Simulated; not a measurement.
# NaCa2: one candidate structure, part 3 of 4

Aim: relax NaCa2 from this start, AlB2 type (P6/mmm, No. 191), and see where it ends.

DFT PBE, scalar-relativistic, plane waves, PAW.

## (7) Rattled and relaxed without symmetry

Atoms are moved at random (σ = 0.05 Å a coordinate) and the cell is strained at random by about 1.5 %.

Contents of input.yaml:

```yaml
crystal:
  lattice:
    - [-0.0023537549, -0.017580583, -3.6844872519]
    - [3.0923982092, -5.3854046972, -0.0241558037]
    - [-9.7237980157, -5.6432512836, -0.0322502524]
  atoms:
    - { symbol: Na, position: [-0.0085722648, 1.0048966183, 0.9930589521] }
    - { symbol: Na, position: [-0.0166260439, 0.4992073859, 0.5057716481] }
    - { symbol: Ca, position: [0.4962641283, 0.5093229992, 0.8385193134] }
    - { symbol: Ca, position: [0.5235371296, 0.9998226289, 0.3298114644] }
    - { symbol: Ca, position: [0.5027524566, 0.9895449724, 0.6652909625] }
    - { symbol: Ca, position: [0.5026445942, 0.4972053953, 0.1675476595] }
basis:
  ecutwfc: 420
kpoints:
  mp_grid: { grid: [6, 4, 2] }
hamiltonian:
  xc: pbe
scf:
  occupations: { method: gaussian, width: 0.1 }
output:
  forces: true
  stress: true
  eigenvalues: true
relax:
  adjacent_minimum: "off"
  f_tol: 0.015
  max_steps: 120
  cell: { stress_tol: 0.15 }
```

The run is started by

```bash
> dft run input.yaml --threads 1 --pin off --max-ram 2560MiB --backend cpu --events-out ev --progress --plain --runs-dir out
```

The log of the run:

```text
Warning: RAYON_NUM_THREADS=1 ignored (pool sized by the plan → 1); use --threads N
Engine: dft, aarch64-unknown-linux-gnu
Pseudopotentials: kind: paw
Pseudopotential: Na, paw, valence charge 9, recommended cutoff 420 eV (normal), Na.paw
Pseudopotential: Ca, paw, valence charge 10, recommended cutoff 420 eV (normal), Ca.paw
Functional definition: PBE
  parameter kappa = 0.804
  parameter beta = 0.06672455060314922
  exchange = pbe_x(kappa = kappa, mu = beta*pi^2/3)
  correlation = pbe_c(beta = beta)
Crystal: 6 atoms, lattice volume = 257.237 Å³
Basis set: ecut = 420 eV, 5029 PW (Γ), exchange–correlation on 50×90×160 points (8 copies of the dense FFT grid, shifted against one another)
Bands: 35, of which v1, the nominal top of the filled ones, is band 29 counted from 1 (28 counted from 0)
Symmetry: 1 space group operations
Space group: P1 (ITA 1), of the structure as read, at distance tolerance 6.4e-5 Å
k-points: 28 of 48 (time reversal used)
Non-local potential: Na, projectors of the file, l = 0: 3, l = 1: 2, l = 2: 1
Non-local potential: Ca, projectors of the file, l = 0: 3, l = 1: 2, l = 2: 2
PAW form: soft (Blöchl's): semilocal exchange-correlation on the pseudo side does not see the compensation charge
PAW one-centre angular grid: Na, 110 points (default); XC on 64 Gauss nodes
PAW one-centre angular grid: Ca, 110 points (default); XC on 64 Gauss nodes
Initial density: superposition of atomic densities (neutral atoms: chi_scale 0, normalization atom), corrected by the library's trained network
Initial wavefunctions: pseudopotential atomic-orbital guess
Functional: x = pbe(κ = 0.804, μ = 0.2195149727645171), c = pbe(β = 0.06672455060314922)
SCF iter   1: F=—  HF=-10239.275204 eV  |F-HF|=—  |Δ(HF+E_count)|=         —  Δρ=1.38e-3  dr2=1.32e-2  ethr=1.77e-3  ⟨swp⟩=10.4  Hψ=5464  notcnv=0
preconditioner: auto → Kerker (q_TF=auto, 2.129 Å⁻¹)  [metal: Δε(μ)=0.000 eV  Ē_g=2.006 eV  σ=0.100 eV  W_gap=0.00  n_scr=48 (ndim 8)  ℏωp=7.3 eV  f_vac=0.000  D(μ)=5.59/eV (n_scr^D=28)]
SCF iter   2: F=—  HF=-10239.274836 eV  |F-HF|=—  |Δ(HF+E_count)|=   3.68e-4  Δρ=8.80e-4  dr2=5.45e-3  ethr=2.28e-5  ⟨swp⟩=2.0  Hψ=1306  notcnv=0
SCF iter   3: F=—  HF=-10239.273684 eV  |F-HF|=—  |Δ(HF+E_count)|=   1.15e-3  Δρ=2.79e-4  dr2=5.87e-4  ethr=9.40e-6  ⟨swp⟩=2.0  Hψ=1109  notcnv=0
SCF iter   4: F=—  HF=-10239.273540 eV  |F-HF|=—  |Δ(HF+E_count)|=   1.44e-4  Δρ=9.61e-5  dr2=3.20e-5  ethr=1.01e-6  ⟨swp⟩=2.2  Hψ=1700  notcnv=0
SCF iter   5: F=—  HF=-10239.273298 eV  |F-HF|=—  |Δ(HF+E_count)|=   2.41e-4  Δρ=4.02e-5  dr2=4.70e-6  ethr=5.51e-8  ⟨swp⟩=2.0  Hψ=1720  notcnv=0  defer=1
SCF iter   6: F=—  HF=-10239.273297 eV  |F-HF|=—  |Δ(HF+E_count)|=   7.55e-7  Δρ=9.22e-6  dr2=3.86e-7  ethr=8.10e-9  ⟨swp⟩=2.0  Hψ=1737  notcnv=0  defer=1
SCF iter   7: F=-10239.273298 eV  HF=-10239.273298 eV  |F-HF|=7.25e-9  |Δ(HF+E_count)|=   5.75e-8  Δρ=2.92e-6  dr2=4.38e-8  ethr=1.72e-10  ⟨swp⟩=10.9  Hψ=4203  notcnv=0
SCF 1 converged in 7 iterations: F = -10239.273298 eV  dr2 = 4.38e-8
relax step   1: F+E_penalty+E_count = -10239.27329755 eV  Δ(F+E_penalty+E_count) = +0.000e0 eV  max|allowed force component| = 1.637e-1 eV/Å  Δτ_max = 0.0000 Å  P = -0.220 GPa  Ω = 257.237 Å³  (7 SCF iters, dr2 threshold 1.00e-7 eV, accepted)
Crystal: 6 atoms, lattice volume = 255.423 Å³
Basis set: ecut = 420 eV, 4989 PW (Γ), exchange–correlation on 50×90×160 points (8 copies of the dense FFT grid, shifted against one another)
Initial density: handed on by an earlier stage of this run
Initial wavefunctions: those handed on with the density
iter 1 solved again at ethr=3.35e-5 eV; its pass at ethr=3.10e-3 eV (dr2=1.94e-2 eV) is discarded
SCF iter   1: F=—  HF=-10239.302523 eV  |F-HF|=—  |Δ(HF+E_count)|=         —  Δρ=1.22e-3  dr2=2.10e-2  ethr=3.35e-5  ⟨swp⟩=1.7  Hψ=5490  notcnv=0
preconditioner: auto → Kerker (q_TF=auto, 2.131 Å⁻¹)  [metal: Δε(μ)=0.025 eV  Ē_g=1.999 eV  σ=0.100 eV  W_gap=0.14  n_scr=48 (ndim 8)  ℏωp=7.3 eV  f_vac=0.000  D(μ)=5.73/eV (n_scr^D=30)]
SCF iter   2: F=—  HF=-10239.300203 eV  |F-HF|=—  |Δ(HF+E_count)|=   2.32e-3  Δρ=7.26e-4  dr2=7.36e-3  ethr=3.35e-5  ⟨swp⟩=1.2  Hψ=985  notcnv=0
SCF iter   3: F=—  HF=-10239.298871 eV  |F-HF|=—  |Δ(HF+E_count)|=   1.33e-3  Δρ=7.90e-5  dr2=5.81e-5  ethr=1.27e-5  ⟨swp⟩=2.0  Hψ=1125  notcnv=0
SCF iter   4: F=—  HF=-10239.298625 eV  |F-HF|=—  |Δ(HF+E_count)|=   2.46e-4  Δρ=3.53e-5  dr2=8.49e-6  ethr=1.00e-7  ⟨swp⟩=2.2  Hψ=1181  notcnv=0
SCF iter   5: F=—  HF=-10239.298624 eV  |F-HF|=—  |Δ(HF+E_count)|=   4.08e-7  Δρ=1.53e-5  dr2=1.47e-6  ethr=1.46e-8  ⟨swp⟩=2.7  Hψ=1616  notcnv=0
SCF iter   6: F=-10239.298624 eV  HF=-10239.298624 eV  |F-HF|=1.36e-7  |Δ(HF+E_count)|=   3.00e-7  Δρ=4.68e-6  dr2=1.75e-7  ethr=1.03e-9  ⟨swp⟩=11.0  Hψ=4296  notcnv=0
SCF 2 converged in 6 iterations: F = -10239.298624 eV  dr2 = 1.75e-7
relax step   2: F+E_penalty+E_count = -10239.29862400 eV  Δ(F+E_penalty+E_count) = -2.533e-2 eV  max|allowed force component| = 5.509e-2 eV/Å  Δτ_max = 0.0475 Å  P = -0.157 GPa  Ω = 255.423 Å³  energy of the carried Pulay correction = +5.516e-5 eV  (6 SCF iters, dr2 threshold 6.00e-7 eV, accepted)
Crystal: 6 atoms, lattice volume = 250.396 Å³
Basis set: ecut = 420 eV, 4871 PW (Γ), exchange–correlation on 50×90×160 points (8 copies of the dense FFT grid, shifted against one another)
iter 1 solved again at ethr=5.37e-5 eV; its pass at ethr=3.10e-3 eV (dr2=3.11e-2 eV) is discarded
SCF iter   1: F=—  HF=-10239.345896 eV  |F-HF|=—  |Δ(HF+E_count)|=         —  Δρ=2.23e-3  dr2=3.40e-2  ethr=5.37e-5  ⟨swp⟩=1.9  Hψ=5898  notcnv=0
preconditioner: auto → Kerker (q_TF=auto, 2.138 Å⁻¹)  [metal: Δε(μ)=0.041 eV  Ē_g=2.003 eV  σ=0.100 eV  W_gap=0.22  n_scr=48 (ndim 8)  ℏωp=7.4 eV  f_vac=0.000  D(μ)=5.20/eV (n_scr^D=22)]
SCF iter   2: F=—  HF=-10239.344919 eV  |F-HF|=—  |Δ(HF+E_count)|=   9.77e-4  Δρ=1.31e-3  dr2=1.12e-2  ethr=5.37e-5  ⟨swp⟩=1.1  Hψ=984  notcnv=0
SCF iter   3: F=—  HF=-10239.344782 eV  |F-HF|=—  |Δ(HF+E_count)|=   1.37e-4  Δρ=2.04e-4  dr2=2.78e-4  ethr=1.92e-5  ⟨swp⟩=2.0  Hψ=1122  notcnv=0
SCF iter   4: F=—  HF=-10239.344809 eV  |F-HF|=—  |Δ(HF+E_count)|=   2.70e-5  Δρ=8.49e-5  dr2=4.00e-5  ethr=4.80e-7  ⟨swp⟩=2.0  Hψ=1115  notcnv=0
SCF iter   5: F=—  HF=-10239.344495 eV  |F-HF|=—  |Δ(HF+E_count)|=   3.14e-4  Δρ=2.00e-5  dr2=2.90e-6  ethr=6.90e-8  ⟨swp⟩=2.0  Hψ=1132  notcnv=0
SCF iter   6: F=—  HF=-10239.344494 eV  |F-HF|=—  |Δ(HF+E_count)|=   3.91e-7  Δρ=8.02e-6  dr2=1.92e-7  ethr=5.01e-9  ⟨swp⟩=2.0  Hψ=1803  notcnv=0
SCF iter   7: F=-10239.344494 eV  HF=-10239.344494 eV  |F-HF|=1.78e-8  |Δ(HF+E_count)|=   4.36e-8  Δρ=2.39e-6  dr2=3.77e-8  ethr=3.27e-10  ⟨swp⟩=10.1  Hψ=4087  notcnv=0
SCF 3 converged in 7 iterations: F = -10239.344494 eV  dr2 = 3.77e-8
relax step   3: F+E_penalty+E_count = -10239.34449442 eV  Δ(F+E_penalty+E_count) = -4.587e-2 eV  max|allowed force component| = 1.736e-1 eV/Å  Δτ_max = 0.2000 Å  P = +0.052 GPa  Ω = 250.396 Å³  energy of the carried Pulay correction = +2.101e-4 eV  (7 SCF iters, dr2 threshold 1.90e-7 eV, accepted)
[... 11 lines left out ...]
relax step   4: F+E_penalty+E_count = -10239.43228203 eV  Δ(F+E_penalty+E_count) = -8.779e-2 eV  max|allowed force component| = 2.407e-1 eV/Å  Δτ_max = 0.2000 Å  P = +0.070 GPa  Ω = 248.855 Å³  energy of the carried Pulay correction = +2.582e-4 eV  (6 SCF iters, dr2 threshold 6.00e-7 eV, accepted)
[... 11 lines left out ...]
relax step   5: F+E_penalty+E_count = -10239.58251013 eV  Δ(F+E_penalty+E_count) = -1.502e-1 eV  max|allowed force component| = 2.178e-1 eV/Å  Δτ_max = 0.2000 Å  P = +0.055 GPa  Ω = 247.412 Å³  energy of the carried Pulay correction = +3.035e-4 eV  (6 SCF iters, dr2 threshold 6.00e-7 eV, accepted)
[... 11 lines left out ...]
relax step   6: F+E_penalty+E_count = -10239.72136503 eV  Δ(F+E_penalty+E_count) = -1.389e-1 eV  max|allowed force component| = 2.565e-1 eV/Å  Δτ_max = 0.1945 Å  P = +0.031 GPa  Ω = 246.424 Å³  energy of the carried Pulay correction = +3.347e-4 eV  (6 SCF iters, dr2 threshold 6.00e-7 eV, accepted)
[... 11 lines left out ...]
relax step   7: F+E_penalty+E_count = -10239.82632056 eV  Δ(F+E_penalty+E_count) = -1.050e-1 eV  max|allowed force component| = 1.869e-1 eV/Å  Δτ_max = 0.1952 Å  P = +0.011 GPa  Ω = 245.781 Å³  energy of the carried Pulay correction = +3.551e-4 eV  (6 SCF iters, dr2 threshold 6.00e-7 eV, accepted)
[... 11 lines left out ...]
relax step   8: F+E_penalty+E_count = -10239.88568229 eV  Δ(F+E_penalty+E_count) = -5.936e-2 eV  max|allowed force component| = 6.196e-2 eV/Å  Δτ_max = 0.2000 Å  P = -0.010 GPa  Ω = 245.505 Å³  energy of the carried Pulay correction = +3.638e-4 eV  (6 SCF iters, dr2 threshold 6.00e-7 eV, accepted)
[... 10 lines left out ...]
relax step   9: F+E_penalty+E_count = -10239.89238815 eV  Δ(F+E_penalty+E_count) = -6.706e-3 eV  max|allowed force component| = 6.145e-3 eV/Å  Δτ_max = 0.0644 Å  P = -0.001 GPa  Ω = 245.479 Å³  energy of the carried Pulay correction = +3.646e-4 eV  (6 SCF iters, dr2 threshold 2.40e-7 eV, accepted)
Basis set: ecut = 420 eV, 4801 PW (Γ), exchange–correlation on 54×80×150 points (8 copies of the dense FFT grid, shifted against one another)
Initial wavefunctions: pseudopotential atomic-orbital guess (no wavefunctions were taken with the density)
iter 1 solved again at ethr=1.69e-7 eV; its pass at ethr=3.10e-3 eV (dr2=9.80e-5 eV) is discarded
SCF iter   1: F=—  HF=-10239.891909 eV  |F-HF|=—  |Δ(HF+E_count)|=         —  Δρ=1.42e-4  dr2=1.72e-6  ethr=1.69e-7  ⟨swp⟩=4.8  Hψ=7743  notcnv=0
preconditioner: auto → Resta (q_TF=auto, 2.145 Å⁻¹)  ε∞=14.2  [insulator: Δε(μ)=0.126 eV  Ē_g=2.064 eV  σ=0.100 eV  W_gap=0.61  n_scr=44 (ndim 8)  ℏωp=7.5 eV  f_vac=0.000  D(μ)=2.39/eV (n_scr^D=10)  ε∞_Penn≈14.2]
SCF iter   2: F=—  HF=-10239.891868 eV  |F-HF|=—  |Δ(HF+E_count)|=   4.07e-5  Δρ=7.16e-5  dr2=4.30e-7  ethr=2.96e-9  ⟨swp⟩=2.0  Hψ=1805  notcnv=0
SCF iter   3: F=—  HF=-10239.891971 eV  |F-HF|=—  |Δ(HF+E_count)|=   1.03e-4  Δρ=4.36e-6  dr2=1.46e-8  ethr=7.41e-10  ⟨swp⟩=2.0  Hψ=1816  notcnv=0
SCF iter   4: F=—  HF=-10239.891971 eV  |F-HF|=—  |Δ(HF+E_count)|=   2.75e-7  Δρ=1.08e-6  dr2=7.41e-9  ethr=2.52e-11  ⟨swp⟩=2.0  Hψ=1794  notcnv=0
SCF iter   5: F=—  HF=-10239.891971 eV  |F-HF|=—  |Δ(HF+E_count)|=  4.18e-11  Δρ=3.48e-7  dr2=7.79e-10  ethr=1.28e-11  ⟨swp⟩=2.0  Hψ=1122  notcnv=0
SCF iter   6: F=-10239.891971 eV  HF=-10239.891971 eV  |F-HF|=1.09e-10  |Δ(HF+E_count)|=  6.58e-10  Δρ=1.72e-7  dr2=1.85e-10  ethr=1.00e-12  ⟨swp⟩=6.1  Hψ=3258  notcnv=0
SCF 10 converged in 6 iterations: F = -10239.891971 eV  dr2 = 1.85e-10
relax step  10: F+E_penalty+E_count = -10239.89197142 eV  Δ(F+E_penalty+E_count) = +4.167e-4 eV  max|allowed force component| = 6.139e-3 eV/Å  Δτ_max = 0.0000 Å  P = -0.001 GPa  Ω = 245.479 Å³  stress off target by 4.93e-2 GPa  SCF on the basis re-selected at this cell (its energy is not comparable with the rows above)  (6 SCF iters)
basis re-selected at this cell: Δ(F+E_penalty+E_count) = +4.167e-4 eV, ΔP = +0.000 GPa vs the last step (what re-selecting the basis moved, of the pressure what is left beyond the Pulay correction that the steps carried, after the strain that the cell walked since its last selection, with what the two solves' SCF thresholds leave and, on support functions, any second-order correction that the steps lacked; it is no measure of the basis error at this ecutwfc). The dense FFT grid was sized anew with the basis: this SCF ran on 27×40×75 points, the steps before it on 25×45×80, so part of this shift can come from that change (see relax.cell in the input reference). This SCF's stress stands 4.93e-2 GPa from its target on what of the cell is left free (relax.cell.stress_tol is 1.50e-1 GPa) and its largest allowed force component is 6.14e-3 eV/Å (relax.f_tol is 1.50e-2 eV/Å): within both
SCF converged after 6 iterations
Free energy (F): -10239.891971 eV
Harris-Foulkes:  -10239.891971 eV  (|F-HF|=1.09e-10)
Internal energy: -10239.880043 eV  (E = F + TS)
E sigma→0 (E₀):  -10239.886007 eV
Entropy (-TS):   -0.011928 eV (-1.988 meV/atom)
Fermi energy:    3.954645 eV
--- Per-component energies (eV) ---
  E_band       = -1185.166052
  E_kinetic    = 1341.218227
  E_local      = -6303.671903  (includes V_loc(G=0)·N_el)
  E_nonlocal   = 485.085444
  E_hartree    = 2202.558865
  E_xc         = -619.731172
  E_vxc        = -775.349506  (∫ρ·V_xc dr)
  E_paw        = -3959.201099  (= ΣΔE_a)
  E_vpaw       = -337.565955  (= ΣTr[D̂ρ^β])
  E_aug_tail   = -0.000082  (compensation charges beyond the density's cutoff)
  E_ewald      = -3386.138323
  E_smearing   = -0.011928  (= −TS)
  E_closure    = -0.000000  (closes the sum)
  Σ components = -10239.891971   (vs F -10239.891971, Δ=0.00e0)
--- Forces (eV/Å), atoms counted from 1 ---
  atom   1  Na    -0.00221761    -0.00148431    -0.00197232
  atom   2  Na     0.00270983     0.00170933     0.00125499
  atom   3  Ca     0.00349172     0.00218346    -0.00613929
  atom   4  Ca     0.00052826    -0.00007840     0.00265122
  atom   5  Ca    -0.00409001    -0.00250049     0.00412946
  atom   6  Ca    -0.00042229     0.00017035     0.00007602
  max |Σ_I F_I| component: 1.05e-7 eV/Å
--- Stress (GPa, compression-positive) ---
       -0.032177      -0.030340      -0.004779
       -0.030340       0.007840      -0.007257
       -0.004779      -0.007257       0.021146
  P = ⅓ Tr σ = -0.0011 GPa (-0.011 kbar)
--- Band table (eV; the first three rows and the last of 28) ---
  k-point 0: bands = ["-48.5336", "-48.5334", "-38.3769", "-38.3732", "-38.3698", "-38.3660", "-20.4622", "-20.4619", "-20.4617", "-20.4616", "-20.4437", "-20.4437", "-19.3901", "-19.3888", "-19.3857", "-19.3736", "-19.3460", "-19.3287", "-19.3281", "-19.3232", "-19.3058", "-19.3007", "-19.2879", "-19.2839", "0.0905", "1.2609", "1.6342", "3.5475", "4.0960", "4.2462", "4.3040", "4.4169", "4.5631", "4.7174", "5.2832"]
  k-point 1: bands = ["-48.5336", "-48.5334", "-38.3763", "-38.3746", "-38.3685", "-38.3666", "-20.4622", "-20.4618", "-20.4617", "-20.4617", "-20.4437", "-20.4437", "-19.3885", "-19.3875", "-19.3829", "-19.3817", "-19.3369", "-19.3358", "-19.3264", "-19.3247", "-19.3042", "-19.3025", "-19.2866", "-19.2849", "0.4349", "0.4377", "2.9100", "2.9114", "3.8140", "3.8173", "4.3420", "4.3434", "4.9750", "4.9766", "5.0409"]
  k-point 2: bands = ["-48.5336", "-48.5334", "-38.3759", "-38.3722", "-38.3708", "-38.3671", "-20.4621", "-20.4620", "-20.4617", "-20.4616", "-20.4437", "-20.4437", "-19.3949", "-19.3909", "-19.3816", "-19.3626", "-19.3550", "-19.3335", "-19.3263", "-19.3210", "-19.3027", "-19.2983", "-19.2903", "-19.2864", "0.3774", "1.5376", "1.8162", "2.5347", "3.3962", "3.5750", "4.3515", "4.6530", "4.9792", "5.0831", "5.1501"]
  k-point 27: bands = ["-48.5331", "-48.5329", "-38.3665", "-38.3657", "-38.3637", "-38.3627", "-20.4629", "-20.4627", "-20.4603", "-20.4599", "-20.4577", "-20.4576", "-19.4056", "-19.4052", "-19.4041", "-19.4034", "-19.3638", "-19.3630", "-19.3402", "-19.3399", "-19.3338", "-19.3336", "-19.3320", "-19.3320", "3.4065", "3.4080", "3.5704", "3.5727", "3.9971", "3.9996", "4.1240", "4.1272", "4.4646", "4.4671", "4.8205"]
--- Relaxed structure (9 steps of the walk, 9 accepted, 1 SCFs on fresh bases) ---
  F+E_penalty+E_count = -10239.89197142 eV   max|allowed force component| = 6.139e-3 eV/Å   (the final SCF, on the basis selected at the relaxed cell)
  cell:  # Å, volume = 245.4793 Å³
    - [-0.09963114949733907, -0.05765698647823583, -3.783291483626327]
    - [2.986693271015416, -5.172578524799349, -0.002683809470540685]
    - [-9.41862609840686, -5.434294373996117, -0.35241564228434036]
  atoms:
    - { symbol: Na, position: [-0.005058276276531798, 0.9999907458105778, 0.9997066685289313] }
    - { symbol: Na, position: [0.004330255797049855, 0.5000046723300607, 0.5003340709089535] }
    - { symbol: Ca, position: [0.7103719172791596, 0.5000311412378635, 0.8341236289253385] }
    - { symbol: Ca, position: [0.7149917112020182, 1.0000024307656818, 0.3344527795679476] }
    - { symbol: Ca, position: [0.28807318363106904, 0.9999707387171108, 0.6657092778869034] }
    - { symbol: Ca, position: [0.28729120836723504, 0.5000002711387038, 0.16567357418192535] }
```

It took 3.2 min on 1 thread of Arm Neoverse V2, shared host; peak memory 0.49 GiB.

Step by step:

| step | energy from step 1 (eV/cell) | largest force component (eV/Å) | pressure (GPa) | volume (Å³) |
| --- | --- | --- | --- | --- |
| 1 | 0.0000 | 0.1637 | -0.22 | 257.24 |
| 2 | -0.0253 | 0.0551 | -0.16 | 255.42 |
| 3 | -0.0712 | 0.1736 | 0.05 | 250.40 |
| 4 | -0.1590 | 0.2407 | 0.07 | 248.86 |
| 5 | -0.3092 | 0.2178 | 0.05 | 247.41 |
| 6 | -0.4481 | 0.2565 | 0.03 | 246.42 |
| 7 | -0.5530 | 0.1869 | 0.01 | 245.78 |
| 8 | -0.6124 | 0.0620 | -0.01 | 245.51 |
| 9 | -0.6191 | 0.0061 | 0.00 | 245.48 |
| 10 | -0.6187 | 0.0061 | 0.00 | 245.48 |

Step 1 is the start. Step 10 repeats the geometry before it on a plane-wave basis chosen anew for that cell, so its energy need not be comparable with the rows above.

|  | before | after | change |
| --- | --- | --- | --- |
| a (Å) | 3.685 | 3.785 | +2.7 % |
| b (Å) | 6.210 | 5.973 | -3.8 % |
| c (Å) | 11.243 | 10.880 | -3.2 % |
| α (°) | 89.74 | 90.02 | +0.3 % |
| β (°) | 89.67 | 86.40 | -3.6 % |
| γ (°) | 89.56 | 89.97 | +0.5 % |
| volume (Å³/atom) | 42.87 | 40.91 | -4.6 % |
| shortest distance (Å) | 3.554 | 3.681 | +3.6 % |
| space group (0.01 Å) | P1 | Pm | changed |

Change from the reference: -100.9 meV/atom, -2.4 % in volume, space group C2/m at a tolerance of 0.1 Å. It fell into a lower structure: the start was a saddle or a shallow minimum. That structure is relaxed properly next.

## (8) Probe: one point at the start (the lower structure)

Contents of input.yaml:

```yaml
crystal:
  lattice:
    - [3.7850422909, 0.0, 0.0]
    - [0.0, 5.9729316498, 0.0]
    - [-0.6829526546, 0.0, 10.8581695226]
  atoms:
    - { symbol: Na, position: [0.004694266, 0.75, 0.7496862988] }
    - { symbol: Na, position: [0.995305734, 0.25, 0.2503137012] }
    - { symbol: Ca, position: [0.2892640725, 0.25, 0.5841032592] }
    - { symbol: Ca, position: [0.2846442786, 0.75, 0.0844324098] }
    - { symbol: Ca, position: [0.7107359275, 0.75, 0.4158967408] }
    - { symbol: Ca, position: [0.7153557214, 0.25, 0.9155675902] }
basis:
  ecutwfc: 420
kpoints:
  mp_grid: { grid: [6, 4, 2] }
hamiltonian:
  xc: pbe
scf:
  occupations: { method: gaussian, width: 0.1 }
  lower_state_search: "off"
output:
  forces: true
  stress: true
  eigenvalues: true
```

The run is started by

```bash
> dft run input.yaml --threads 1 --pin off --max-ram 2560MiB --backend cpu --events-out ev --progress --plain --runs-dir out
```

The log of the run (excerpt; [...] marks lines left out):

```text
[...]
SCF converged after 6 iterations
Free energy (F): -10239.891914 eV
[...]
E sigma→0 (E₀):  -10239.885948 eV
Entropy (-TS):   -0.011932 eV (-1.989 meV/atom)
Fermi energy:    3.954511 eV
[...]
--- Forces (eV/Å), atoms counted from 1 ---
  atom   1  Na    -0.00042060     0.00000000     0.00124838
  atom   2  Na     0.00042060     0.00000000    -0.00124838
  atom   3  Ca    -0.00634507     0.00000000    -0.00160139
  atom   4  Ca     0.00857940     0.00000000    -0.00082515
  atom   5  Ca     0.00634507     0.00000000     0.00160139
  atom   6  Ca    -0.00857940     0.00000000     0.00082515
[...]
--- Stress (GPa, compression-positive) ---
        0.021859       0.000000       0.010510
        0.000000       0.026335       0.000000
        0.010510       0.000000      -0.049418
  P = ⅓ Tr σ = -0.0004 GPa (-0.004 kbar)
--- Band table (eV; the first three rows and the last of 24) ---
[...]
```

Run time: 7.5 s. Hardware: 1 thread of Arm Neoverse V2, shared host; peak memory 0.46 GiB.

From the probe: pressure 0.0 GPa, largest force 0.01 eV/Å, gap on this mesh none (metal). By this gap the next run takes a mesh of 10×6×4.

(Continued in part 4 of 4.)
